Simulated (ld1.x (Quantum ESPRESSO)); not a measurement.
**Lu: generating and testing a PAW potential**

Task: generate the file, and judge it by its errors in other configurations, its logarithmic derivatives, its ghosts and its cutoff.

The numbers are computed with ld1.x (Quantum ESPRESSO) 7.5 (PBE, scalar-relativistic, spin-unpolarised reference atom).

## Step 1: The atom and the settings

The settings as typed:

```
element                 : lutetium (Lu, Z = 71)
type                    : PAW
frozen core             : [Kr] 4d10
valence charge          : 25
reference configuration : 4f14 5s2 5p6 5d1 6s1 6p1
partial waves           : 5s (bound): rcut 1.50, rcutus 1.75 bohr; 6s (bound): rcut 1.50, rcutus 1.75 bohr; 5p (bound): rcut 1.95, rcutus 2.25 bohr; 6p (bound): rcut 1.95, rcutus 2.25 bohr; 5d (bound): rcut 2.55, rcutus 2.95 bohr; 5d channel at 0.95 Ry: rcut 2.55, rcutus 2.95 bohr; 4f (bound): rcut 1.10, rcutus 1.30 bohr; 4f channel at 0.05 Ry: rcut 1.10, rcutus 1.30 bohr
local potential         : all-electron potential smoothed inside 1.10 bohr (lloc = -1)
core correction         : not asked for
augmentation charge     : BESSEL, radius 0.80 bohr
```

The nodes and maxima of the atom's own shells, from an earlier all-electron run, set the scale for the radii.

All-electron outer shells of the reference configuration (PBE, scalar-relativistic, ld1.x):

```tsv
shell	level (eV)	outermost node (bohr)	outermost maximum (bohr)
4p	-359.63	0.25	0.47
4d	-193.37	0.23	0.48
5s	-62.53	0.57	1.04
5p	-33.12	0.61	1.19
4f	-11.08	–	0.47
6s	-5.50	1.41	3.00
5d	-2.84	0.68	1.80
6p	-1.98	1.72	4.21
```

## Step 2: The generation run

File Lu.in:

```
 &input
   title='Lu', zed=71., rel=1, dft='PBE', iswitch=3,
   config='[Xe] 4f14 5d1 6s1 6p1',
   nld=4, rlderiv=3.20, eminld=-7.0, emaxld=5.0, deld=0.02
 /
 &inputp
   pseudotype=3, lpaw=.true., tm=.true., lloc=-1, rcloc=1.10,
   nlcc=.false.,
   which_augfun='BESSEL', rmatch_augfun=0.80,
   file_pseudopw='Lu.UPF', file_wfcaegen='ae.wfc', file_wfcncgen='nc.wfc', file_beta='beta', file_chi='chi', file_wfcusgen='us.wfc'
 /
8
5S  1  0   2.00   0.00  1.50  1.75  0.0
6S  2  0   1.00   0.00  1.50  1.75  0.0
5P  2  1   6.00   0.00  1.95  2.25  0.0
6P  3  1   1.00   0.00  1.95  2.25  0.0
5D  3  2   1.00   0.00  2.55  2.95  0.0
5D  3  2   0.00   0.95  2.55  2.95  0.0
4F  4  3  14.00   0.00  1.10  1.30  0.0
4F  4  3   0.00   0.05  1.10  1.30  0.0
 &test
   configts(1)='4f14 5s2 5p6 5d1 6s1 6p1'
 /
```

On the command line:

```sh
$ ld1.x < Lu.in > Lu.out
```

Output in Lu.out (without the banner and most projector matrices):

```text
     Program LD1 v.7.5
     --------------------------- All-electron run ----------------------------

     Lu
     scalar relativistic calculation

     atomic number is 71.00
     dft =PBE   lsd =0 sic =0 latt =0  beta=0.20 tr2=1.0E-14
     Exchange-correlation= PBE
                           (   1   4   3   4   0   0   0)
     mesh =1271 r(mesh) = 100.71756 a.u. xmin = -7.00 dx = 0.01250
     1 Ry =  13.60569312 eV, c = 137.03599908

     n l     nl                  e(Ry)          e(Ha)          e(eV)
     1 0     1S 1( 2.00)     -4648.6439     -2324.3220    -63248.0228
     2 0     2S 1( 2.00)      -791.3911      -395.6955    -10767.4241
     2 1     2P 1( 6.00)      -696.1614      -348.0807     -9471.7585
     3 0     3S 1( 2.00)      -179.4298       -89.7149     -2441.2667
     3 1     3P 1( 6.00)      -150.8578       -75.4289     -2052.5247
     4 0     4S 1( 2.00)       -35.8053       -17.9027      -487.1565
     4 1     4P 1( 6.00)       -26.4322       -13.2161      -359.6286
     3 2     3D 1(10.00)      -116.5818       -58.2909     -1586.1768
     5 0     5S 1( 2.00)        -4.5956        -2.2978       -62.5259
     5 1     5P 1( 6.00)        -2.4341        -1.2171       -33.1182
     4 2     4D 1(10.00)       -14.2121        -7.1061      -193.3656
     4 3     4F 1(14.00)        -0.8140        -0.4070       -11.0748
     5 2     5D 1( 1.00)        -0.2090        -0.1045        -2.8439
     6 0     6S 1( 1.00)        -0.4045        -0.2023        -5.5036
     6 1     6P 1( 1.00)        -0.1456        -0.0728        -1.9816

     final scf error:  8.5E-15 reached in  39 iterations

     Etot =  -29126.446353 Ry,  -14563.223176 Ha, -396285.490839 eV

     Ekin =   31830.671962 Ry,   15915.335981 Ha,  433078.354613 eV
     Encl =  -71773.121263 Ry,  -35886.560632 Ha, -976523.062387 eV
     Eh   =   11416.204432 Ry,    5708.102216 Ha,  155325.374137 eV
     Exc  =    -600.201484 Ry,    -300.100742 Ha,   -8166.157202 eV

     normalization and overlap integrals

     s(1S/1S) =  1.000000  <r> =   0.0193  <r2> =    0.0005  r(max) =   0.0121
     s(2S/2S) =  1.000000  <r> =   0.0818  <r2> =    0.0079  r(max) =   0.0689
     s(2P/2P) =  1.000000  <r> =   0.0729  <r2> =    0.0065  r(max) =   0.0564
     s(3S/3S) =  1.000000  <r> =   0.2126  <r2> =    0.0517  r(max) =   0.1969
     s(3P/3P) =  1.000000  <r> =   0.2123  <r2> =    0.0523  r(max) =   0.1920
     s(4S/4S) =  1.000000  <r> =   0.4779  <r2> =    0.2579  r(max) =   0.4437
     s(4P/4P) =  1.000000  <r> =   0.5078  <r2> =    0.2935  r(max) =   0.4664
     s(3D/3D) =  1.000000  <r> =   0.1925  <r2> =    0.0434  r(max) =   0.1572
     s(5S/5S) =  1.000000  <r> =   1.1710  <r2> =    1.5447  r(max) =   1.0380
     s(5P/5P) =  1.000000  <r> =   1.3926  <r2> =    2.2098  r(max) =   1.1910
     s(4D/4D) =  1.000000  <r> =   0.5475  <r2> =    0.3481  r(max) =   0.4782
     s(4F/4F) =  1.000000  <r> =   0.7239  <r2> =    0.6983  r(max) =   0.4664
     s(5D/5D) =  1.000000  <r> =   2.7300  <r2> =    9.3947  r(max) =   1.7992
     s(6S/6S) =  1.000000  <r> =   3.5673  <r2> =   14.4922  r(max) =   3.0036
     s(6P/6P) =  1.000000  <r> =   5.1016  <r2> =   30.0247  r(max) =   4.2094

     ------------------------ End of All-electron run ------------------------

     --------------------- Generating PAW atomic setup --------------------

      Generating local potential from pseudized AE potential:
      Matching radius rcloc =   1.1000

      Local pseudo, rcloc= 1.091 Estimated cut-off energy=    20.82 Ry

      Computing core charge for PAW:

       r > 0.56 : true rho core
       r < 0.56 : rho core = a sin(br)/r    a= 104.06  b=   4.34

      Integrated core pseudo-charge :  20.87
      Wfc-us  5S rcutus= 1.755  Estimated cut-off energy=    17.55 Ry
      Wfc-us  6S rcutus= 1.755  Estimated cut-off energy=    34.62 Ry
      Wfc-us  5P rcutus= 2.253  Estimated cut-off energy=    16.85 Ry
      Wfc-us  6P rcutus= 2.253  Estimated cut-off energy=    31.29 Ry
      Wfc-us  5D rcutus= 2.966  Estimated cut-off energy=    13.03 Ry
      Wfc-us  5D rcutus= 2.966  Estimated cut-off energy=    23.57 Ry
      Wfc-us  4F rcutus= 1.300  Estimated cut-off energy=    94.74 Ry
      Wfc-us  4F rcutus= 1.300  Estimated cut-off energy=   126.77 Ry

     Required augmentation: BESSEL   radius:    0.800000
     Suggested rho cutoff for augmentation: 236.56 Ry

     Estimated PAW energy =-1079.587301 Ryd

     The PAW screened D coefficients
    21.00705     8.23215     0.00000     0.00000     0.00000     0.00000
     0.00000     0.00000
     8.23215     3.21530     0.00000     0.00000     0.00000     0.00000
     0.00000     0.00000
     0.00000     0.00000     1.54546     1.79839     0.00000     0.00000
     0.00000     0.00000
     0.00000     0.00000     1.79839     1.07757     0.00000     0.00000
     0.00000     0.00000
     0.00000     0.00000     0.00000     0.00000    -0.01868     0.32763
     0.00000     0.00000
     0.00000     0.00000     0.00000     0.00000     0.32763     0.31739
     0.00000     0.00000
     0.00000     0.00000     0.00000     0.00000     0.00000     0.00000
    -2.32538    -1.14457
     0.00000     0.00000     0.00000     0.00000     0.00000     0.00000
    -1.14457    -0.59165

     The PAW descreened D coefficients (US)
   -11.26206    -4.57673     0.00000     0.00000     0.00000     0.00000
     0.00000     0.00000
    -4.57673    -1.89622     0.00000     0.00000     0.00000     0.00000
     0.00000     0.00000
     0.00000     0.00000    11.33238    -5.34906     0.00000     0.00000
     0.00000     0.00000
     0.00000     0.00000    -5.34906    -4.76473     0.00000     0.00000
     0.00000     0.00000
     0.00000     0.00000     0.00000     0.00000    11.28346    -0.83027
     0.00000     0.00000
     0.00000     0.00000     0.00000     0.00000    -0.83027   -13.99965
     0.00000     0.00000
     0.00000     0.00000     0.00000     0.00000     0.00000     0.00000
    28.83532    15.79821
     0.00000     0.00000     0.00000     0.00000     0.00000     0.00000
    15.79821     8.67765

     ------------------- End of pseudopotential generation -------------------

     [... the all-electron block is printed once more ...]


     Computing logarithmic derivative in   3.21745
     Computing logarithmic derivative in   3.21745
     Computing the partial wave expansion
     R is outside the sphere for l=    0 j= 0.00
     R is outside the sphere for l=    0 j= 0.00
     R is outside the sphere for l=    1 j= 0.00
     R is outside the sphere for l=    1 j= 0.00
     R is outside the sphere for l=    2 j= 0.00
     R is outside the sphere for l=    2 j= 0.00
     R is outside the sphere for l=    3 j= 0.00
     R is outside the sphere for l=    3 j= 0.00

     ---------------------- Testing the pseudopotential ----------------------

     Lu
     scalar relativistic calculation

     atomic number is 71.00   valence charge is 25.00
     dft = SLA  PW   PBX  PBC   lsd =0 sic =0 latt =0  beta=0.20 tr2=1.0E-14
     mesh =1271 r(mesh) = 100.71756 xmin = -7.00 dx = 0.01250

     n l     nl             e AE (Ry)        e PS (Ry)    De AE-PS (Ry)
     4 3     4F   1(14.00)       -0.81398       -0.81376       -0.00022
     1 0     5S   1( 2.00)       -4.59557       -4.59553       -0.00005
     2 1     5P   1( 6.00)       -2.43415       -2.43405       -0.00009
     3 2     5D   1( 1.00)       -0.20902       -0.20898       -0.00004
     2 0     6S   1( 1.00)       -0.40451       -0.40450       -0.00001
     3 1     6P   1( 1.00)       -0.14565       -0.14565        0.00000

     eps = 2.6E-15  iter = 16

     Etot =  -29126.446353 Ry,  -14563.223176 Ha, -396285.490839 eV
     Etotps = -1079.587230 Ry,    -539.793615 Ha,  -14688.532558 eV

     Ekin =     983.827867 Ry,     491.913933 Ha,   13385.660043 eV
     Encl =   -1989.708346 Ry,    -994.854173 Ha,  -27071.361161 eV
     Ehrt =     526.495110 Ry,     263.247555 Ha,    7163.330892 eV
     Ecxc =    -600.201861 Ry,    -300.100930 Ha,   -8166.162331 eV

     ---------------------- End of pseudopotential test ----------------------
```

It took 3.1 s on 1 thread, shared host. (Generation and the later configuration tests together.)

All-electron and pseudo partial waves u(r) = r·R(r), from the program's wave files:

```
r (bohr)   4f AE   4f PS
   0.148  0.3300  0.0028
   0.295  0.9586  0.0390
   0.443  1.1891  0.1567
   0.590  1.1323  0.3526
   0.738  0.9795  0.5540
   0.885  0.8182  0.6636
   1.033  0.6739  0.6469
   1.180  0.5538  0.5533
   1.328  0.4545  0.4545
   1.475  0.3743  0.3743
   1.623  0.3088  0.3088
   1.770  0.2559  0.2559
   1.918  0.2126  0.2126
   2.065  0.1774  0.1774
   2.213  0.1485  0.1485
   2.360  0.1248  0.1248
   2.508  0.1051  0.1051
   2.655  0.0889  0.0889
   2.802  0.0755  0.0755
   2.950  0.0642  0.0642
   3.098  0.0547  0.0547
   3.245  0.0468  0.0468
   3.393  0.0401  0.0401
   3.540  0.0344  0.0344
   3.688  0.0296  0.0296
   3.835  0.0254  0.0254
```

## Step 3: Transferability test

File Lu.test.in:

```
 &input
   title='Lu', zed=71., rel=1, dft='PBE', iswitch=2,
   config='[Xe] 4f14 5d1 6s1 6p1'
 /
 &test
   file_pseudo='Lu.UPF', nconf=8,
   configts(1)='4f14 5s2 5p6 5d1 6s1 6p1',
   configts(2)='4f14 5s2 5p6 5d1 6s2 6p0',
   configts(3)='4f14 5s2 5p6 5d1 6s1 6p0',
   configts(4)='4f14 5s2 5p6 5d1 6s0 6p0',
   configts(5)='4f14 5s2 5p6 5d1 6s0 6p2',
   configts(6)='4f13 5s2 5p6 5d1 6s2 6p0',
   configts(7)='4f14 5s2 5p6 5d0 6s0 6p0',
   configts(8)='4f14 5s2 5p6 5d1.5 6s1.5 6p0'
 /
```

On the command line:

```sh
$ ld1.x < Lu.test.in > Lu.test.out
```

Lu.test.out, the pseudopotential blocks:

```text
     ---------------------- Testing the pseudopotential ----------------------

     Lu
     scalar relativistic calculation

     atomic number is 71.00   valence charge is 25.00
     dft =SLA  PW   PBX  PBC   lsd =0 sic =0 latt =0  beta=0.20 tr2=1.0E-14
     mesh =1271 r(mesh) = 100.71756 xmin = -7.00 dx = 0.01250

     n l     nl             e AE (Ry)        e PS (Ry)    De AE-PS (Ry)
     4 3     4F   1(14.00)       -0.81398       -0.81376       -0.00022
     1 0     5S   1( 2.00)       -4.59557       -4.59553       -0.00005
     2 1     5P   1( 6.00)       -2.43415       -2.43405       -0.00009
     3 2     5D   1( 1.00)       -0.20902       -0.20898       -0.00004
     2 0     6S   1( 1.00)       -0.40451       -0.40450       -0.00001
     3 1     6P   1( 1.00)       -0.14565       -0.14565        0.00000

     eps = 5.9E-15  iter = 17

     Etot =  -29126.446353 Ry,  -14563.223176 Ha, -396285.490839 eV
     Etotps = -1079.587224 Ry,    -539.793612 Ha,  -14688.532469 eV

     Ekin =     983.827876 Ry,     491.913938 Ha,   13385.660164 eV
     Encl =   -1989.708348 Ry,    -994.854174 Ha,  -27071.361189 eV
     Ehrt =     526.495109 Ry,     263.247555 Ha,    7163.330888 eV
     Ecxc =    -600.201861 Ry,    -300.100930 Ha,   -8166.162332 eV

     ---------------------- End of pseudopotential test ----------------------

     ---------------------- Testing the pseudopotential ----------------------

     Lu
     [...]
     n l     nl             e AE (Ry)        e PS (Ry)    De AE-PS (Ry)
     4 3     4F   1(14.00)       -0.70733       -0.70697       -0.00036
     1 0     5S   1( 2.00)       -4.48772       -4.48915        0.00143
     2 1     5P   1( 6.00)       -2.32704       -2.32822        0.00117
     3 2     5D   1( 1.00)       -0.12857       -0.12969        0.00112
     2 0     6S   1( 2.00)       -0.34244       -0.34276        0.00032
     3 1     6P   1( 0.00)       -0.09884       -0.09886        0.00003

     eps = 7.6E-16  iter = 20

     Etot =  -29126.697660 Ry,  -14563.348830 Ha, -396288.910042 eV
     Etotps = -1079.838766 Ry,    -539.919383 Ha,  -14691.954871 eV
     dEtot_ae =      -0.251307 Ry
     dEtot_ps =      -0.251542 Ry,   Delta E=       0.000235 Ry

     [...]
     ---------------------- End of pseudopotential test ----------------------

     ---------------------- Testing the pseudopotential ----------------------

     Lu
     [...]
     n l     nl             e AE (Ry)        e PS (Ry)    De AE-PS (Ry)
     4 3     4F   1(14.00)       -1.20018       -1.19938       -0.00079
     1 0     5S   1( 2.00)       -4.98116       -4.97977       -0.00139
     2 1     5P   1( 6.00)       -2.82057       -2.81943       -0.00114
     3 2     5D   1( 1.00)       -0.57837       -0.57831       -0.00007
     2 0     6S   1( 1.00)       -0.75043       -0.75010       -0.00033
     3 1     6P   1( 0.00)       -0.44222       -0.44212       -0.00010

     eps = 6.0E-15  iter = 22

     Etot =  -29126.156336 Ry,  -14563.078168 Ha, -396281.544964 eV
     Etotps = -1079.297158 Ry,    -539.648579 Ha,  -14684.585914 eV
     dEtot_ae =       0.290016 Ry
     dEtot_ps =       0.290066 Ry,   Delta E=      -0.000050 Ry

     [...]
     ---------------------- End of pseudopotential test ----------------------

     ---------------------- Testing the pseudopotential ----------------------

     Lu
     [...]
     n l     nl             e AE (Ry)        e PS (Ry)    De AE-PS (Ry)
     4 3     4F   1(14.00)       -1.78679       -1.78645       -0.00034
     1 0     5S   1( 2.00)       -5.56918       -5.56592       -0.00326
     2 1     5P   1( 6.00)       -3.40536       -3.40239       -0.00297
     3 2     5D   1( 1.00)       -1.10711       -1.10659       -0.00052
     2 0     6S   1( 0.00)       -1.21097       -1.20945       -0.00152
     3 1     6P   1( 0.00)       -0.83773       -0.83856        0.00083

     eps = 5.8E-15  iter = 24

     Etot =  -29125.180370 Ry,  -14562.590185 Ha, -396268.266270 eV
     Etotps = -1078.321786 Ry,    -539.160893 Ha,  -14671.315309 eV
     dEtot_ae =       1.265982 Ry
     dEtot_ps =       1.265438 Ry,   Delta E=       0.000545 Ry

     [...]
     ---------------------- End of pseudopotential test ----------------------

     ---------------------- Testing the pseudopotential ----------------------

     Lu
     [...]
     n l     nl             e AE (Ry)        e PS (Ry)    De AE-PS (Ry)
     4 3     4F   1(14.00)       -0.91416       -0.91443        0.00027
     1 0     5S   1( 2.00)       -4.69712       -4.69473       -0.00239
     2 1     5P   1( 6.00)       -2.53440       -2.53234       -0.00205
     3 2     5D   1( 1.00)       -0.28283       -0.28103       -0.00181
     2 0     6S   1( 0.00)       -0.45758       -0.45687       -0.00072
     3 1     6P   1( 2.00)       -0.18560       -0.18542       -0.00017

     eps = 4.9E-15  iter = 18

     Etot =  -29126.180936 Ry,  -14563.090468 Ha, -396281.879666 eV
     Etotps = -1079.321975 Ry,    -539.660988 Ha,  -14684.923575 eV
     dEtot_ae =       0.265416 Ry
     dEtot_ps =       0.265249 Ry,   Delta E=       0.000168 Ry

     [...]
     ---------------------- End of pseudopotential test ----------------------
```

3 tests gave no usable energy difference (4f13 5s2 5p6 5d1 6s2 6p0; 4f14 5s2 5p6 5d0 6s0 6p0; 4f14 5s2 5p6 5d1.5 6s1.5 6p0); the test run stopped with "negative rho".

Excitation and ionisation energies from 4f14 5s2 5p6 5d1 6s1 6p1, with the error of the potential.

```csv
valence configuration,charge,ΔE all-electron (eV),error AE − PS (meV)
4f14 5s2 5p6 5d1 6s2 6p0,0,-3.419,+3.2
4f14 5s2 5p6 5d1 6s1 6p0,+1,3.946,-0.7
4f14 5s2 5p6 5d1 6s0 6p0,+2,17.225,+7.4
4f14 5s2 5p6 5d1 6s0 6p2,0,3.611,+2.3
```

## Step 4: Scattering by logarithmic derivatives

Taken from the files of the generation run. The phase is arctan(r·u′/u) with u = r·R, unwrapped, with energies in Ry. A pole is an energy at which the radial function vanishes at the test radius. The pseudo phase is shifted by a multiple of π to meet the all-electron one at the reference energy. Levels narrower than the energy grid can be missing from the poles. n/a: a narrow level or a reset projector energy made the automatic matching unsafe. Left out: s, p, d, where the overlap operator is not positive , so their phases aren't trusted. The last column is the largest difference on the grid between −1 and +1 Ry.

```tsv
channel	radius (bohr)	reference (Ry)	poles AE	poles PS	window around the reference with phases within 0.05 rad (Ry)	largest difference near zero (rad)
f	3.22	-0.81	2.75	2.75	n/a	n/a
```

Phases (rad) along the scan:

| E (Ry) | f AE | f PS |
| --- | --- | --- |
| -7.00 | 1.458 | 1.458 |
| -6.48 | 1.454 | 1.454 |
| -5.96 | 1.449 | 1.449 |
| -5.44 | 1.444 | 1.444 |
| -4.92 | 1.438 | 1.438 |
| -4.40 | 1.431 | 1.431 |
| -3.88 | 1.423 | 1.423 |
| -3.36 | 1.414 | 1.414 |
| -2.84 | 1.402 | 1.402 |
| -2.32 | 1.388 | 1.388 |
| -1.80 | 1.369 | 1.369 |
| -1.28 | 1.342 | 1.342 |
| -0.76 | -1.786 | -1.786 |
| -0.24 | -1.883 | -1.882 |
| 0.28 | -1.996 | -1.996 |
| 0.80 | -2.313 | -2.313 |
| 1.32 | -3.602 | -3.602 |
| 1.84 | -4.419 | -4.419 |
| 2.36 | -4.629 | -4.629 |
| 2.88 | -4.734 | -4.734 |
| 3.40 | -4.821 | -4.820 |
| 3.92 | -4.939 | -4.938 |
| 4.44 | -5.259 | -5.251 |
| 4.96 | -6.896 | -6.865 |

## Step 5: Cutoff and ghost test in a Bessel basis

A separate test, outside the generator: the pseudo-atom's Hamiltonian at the reference potential is diagonalised in spherical Bessel functions j_l(qr) that vanish at 20 bohr, with q² up to the cutoff.

No cutoffs are read. The overlap operator is not positive in s, p, d (lowest eigenvalue -1.710), so the test is not defined there. The ghost test is not conclusive.

## Step 6: Summary of results

```
                                       quantity                                                      value
                                        cutoffs                                             not determined
                                   bound ghosts                                             not determined
                   largest test error (AE − PS)  +7.4 meV, for 4f14 5s2 5p6 5d1 6s0 6p0 (3 tests unsolved)
lowest eigenvalue of the overlap (Bessel basis)                                                 -1.710 (d)
```

The overlap operator is not positive definite in s, p, d, so a plane-wave run would break down once the basis is large enough. The worst unpolarised test, 4f14 5s2 5p6 5d1 6s0 6p0, is off by 7.4 meV on 17.2 eV; by total energies transferability rates as good where solved. The test run broke off, so later configurations gave nothing; the verdict rests on few tests. No cutoffs are read. Ghosts could not be judged. All of this concerns the isolated atom, not yet a solid.
